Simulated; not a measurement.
# BrHOSi: energy of protonation at one site from a Python script

Aim: the energy of protonation at one site, for BrHOSi, run from a script. SMILES: O[Si]Br.

Program: the Python package of the program. Level of theory: MP2/def2-SVP. These are calculated values, not measurements.

## 1. Starting point

Bond lengths: O1–Si2 1.609 Å, Si2–Br3 2.183 Å, O1–H4 1.028 Å. Angles: O1–Si2–Br3 104.4°, Si2–O1–H4 118.5°.

The script holds or builds the structure itself.

## 2. The code

pa_brhosi.py reads:

```python
"""Adding a proton to BrHOSi."""

import warnings

import dft as az
import numpy as np

BASIS_SET = "def2-SVP"
LEVEL = "MP2"
CHARGE = 1
FMAX = 0.01

warnings.simplefilter("ignore", az.DeckWarning)

geometry_ang = [
    ("O", (-0.904, 0.4323, -0.446)),
    ("Si", (-0.5383, -0.7846, 0.5403)),
    ("Br", (1.6386, -0.7297, 0.6878)),
    ("H", (-0.1408, 1.0217, -0.8024)),
]
brhosi = az.Crystal.molecule()
for symbol, xyz in geometry_ang:
    brhosi = brhosi.atom(symbol, xyz)

job = brhosi.calculation().basis(gaussian=BASIS_SET).correlation(LEVEL)
symbols = [site.symbol for site in brhosi.cartesian_sites]
start = np.array([site.position_ang for site in brhosi.cartesian_sites], dtype=float)
summary = job.relax(force_tolerance=0.01).run(threads=1, pin="off").report
end = np.array(summary["positions_ang"])

# put the proton on the side away from the neighbours, slightly off axis
away = sum((end[0] - end[j]) / np.linalg.norm(end[0] - end[j]) for j in [1, 3]) + np.array([0.15, 0.1, -0.2])
proton = end[0] + 1.0 * away / np.linalg.norm(away)
acid = az.Crystal.molecule()
for symbol, place in zip(symbols, end):
    acid = acid.atom(symbol, place.tolist())
acid = acid.atom("H", proton.tolist())
protonated = (
    acid.calculation()
    .basis(gaussian=BASIS_SET)
    .correlation(LEVEL)
    .charge(CHARGE)
    .relax(force_tolerance=FMAX, max_steps=80)
)
after = protonated.run(threads=1, pin="off").report
xyz = np.array(after["positions_ang"])
reach = np.linalg.norm(xyz[:-1] - xyz[-1], axis=1)
print(f"base {summary['free_energy_ev']:.5f} eV, protonated {after['free_energy_ev']:.5f} eV")
print(f"the proton ends {reach.min():.3f} A from {symbols[reach.argmin()]}{reach.argmin()}")
print(f"electronic proton affinity {96.485332 * (summary['free_energy_ev'] - after['free_energy_ev']):.1f} kJ/mol")
```

## 3. Running it

Run with:

```console
$ python pa_brhosi.py
```

What it wrote:

```text
base -79916.67915 eV, protonated -79924.80029 eV
the proton ends 0.976 A from O0
electronic proton affinity 783.6 kJ/mol
```

Run time: 32 s. Hardware: 1 thread of Arm Neoverse V2, shared host; peak memory 0.23 GiB.

## 4. What the script built

Run 2 starts from these 5 atoms:

```xyz
5

O    -0.895    0.472   -0.460
Si   -0.595   -0.810    0.548
Br    1.693   -0.714    0.681
H    -0.147    0.992   -0.790
H    -1.708    0.812   -0.933
```

## 5. What each run gave

From the records of these 2 runs:

| run | system | energy (eV) | SCF cycles in all | CPU time (s) |
| --- | --- | --- | --- | --- |
| 1 | BrHOSi | -79916.6792 | 96 | 15 |
| 2 | BrH2OSi, charge +1 | -79924.8003 | 100 | 17 |

Totals carry meaning only in balanced differences at one level of theory.

## 6. Path of the relaxation of run 1

Relaxation path:

| step | E - E(step 1) (eV) | largest force component (eV/Å) |
| --- | --- | --- |
| 1 | 0.0000 | 2.9534 |
| 2 | -0.1997 | 0.9992 |
| 3 | -0.2115 | 0.2878 |
| 4 | -0.2200 | 0.2240 |
| 5 | -0.2208 | 0.1469 |
| 6 | -0.2212 | 0.0925 |
| 7 | -0.2214 | 0.0591 |
| 8 | -0.2216 | 0.0448 |
| 9 | -0.2217 | 0.0006 |

Step 1 is the start.

Before: Bond lengths: O1–Si2 1.609 Å, Si2–Br3 2.183 Å, O1–H4 1.028 Å. Angles: O1–Si2–Br3 104.4°, Si2–O1–H4 118.5°.

After: Bond lengths: O1–Si2 1.658 Å, Si2–Br3 2.293 Å, O1–H4 0.969 Å. Angles: O1–Si2–Br3 100.6°, Si2–O1–H4 118.8°.

## 7. How the relaxation of run 2 went

Step by step:

```csv
step,energy from step 1 (eV),largest force component (eV/Å)
1,0.0000,4.4652
2,-0.4888,3.1165
3,-0.1465,6.4494
4,-0.7437,0.5642
5,-0.7989,0.1611
6,-0.8162,0.1735
7,-0.8177,0.0778
8,-0.8181,0.0221
9,-0.8182,0.0085
```

Step 1 is the start. Step 3 was tried and not accepted.

Before: Bond lengths: O1–Si2 1.658 Å, Si2–Br3 2.293 Å, O1–H4 0.969 Å, O1–H5 1.000 Å. Angles: O1–Si2–Br3 100.6°, Si2–O1–H4 118.8°, Si2–O1–H5 134.3°, H4–O1–H5 106.5°.

After: Bond lengths: O1–Si2 1.960 Å, Si2–Br3 2.175 Å, O1–H4 0.978 Å, O1–H5 0.976 Å. Angles: O1–Si2–Br3 93.5°, Si2–O1–H4 126.3°, Si2–O1–H5 124.0°, H4–O1–H5 109.7°.

## 8. What came out

```
                             quantity         value
           electronic proton affinity  783.6 kJ/mol
                        runs compared             2
     moves of the relaxation of run 1             8
               energy gained in run 1      0.222 eV
last largest force component of run 1   0.0006 eV/Å
     moves of the relaxation of run 2             7
               energy gained in run 2      0.818 eV
last largest force component of run 2   0.0085 eV/Å
```

What this shows: Run 1: After 8 moves the largest shift is 0.062 Å, of atom 2 (Si). Run 2: The relaxation took 7 moves; the largest shift is 0.214 Å, of atom 2 (Si). The proton is put on one chosen atom, which needn't be the most basic site, so the molecule's proton affinity can be higher; the ends are stationary points, not checked by frequencies, and zero-point and thermal terms count only where printed.
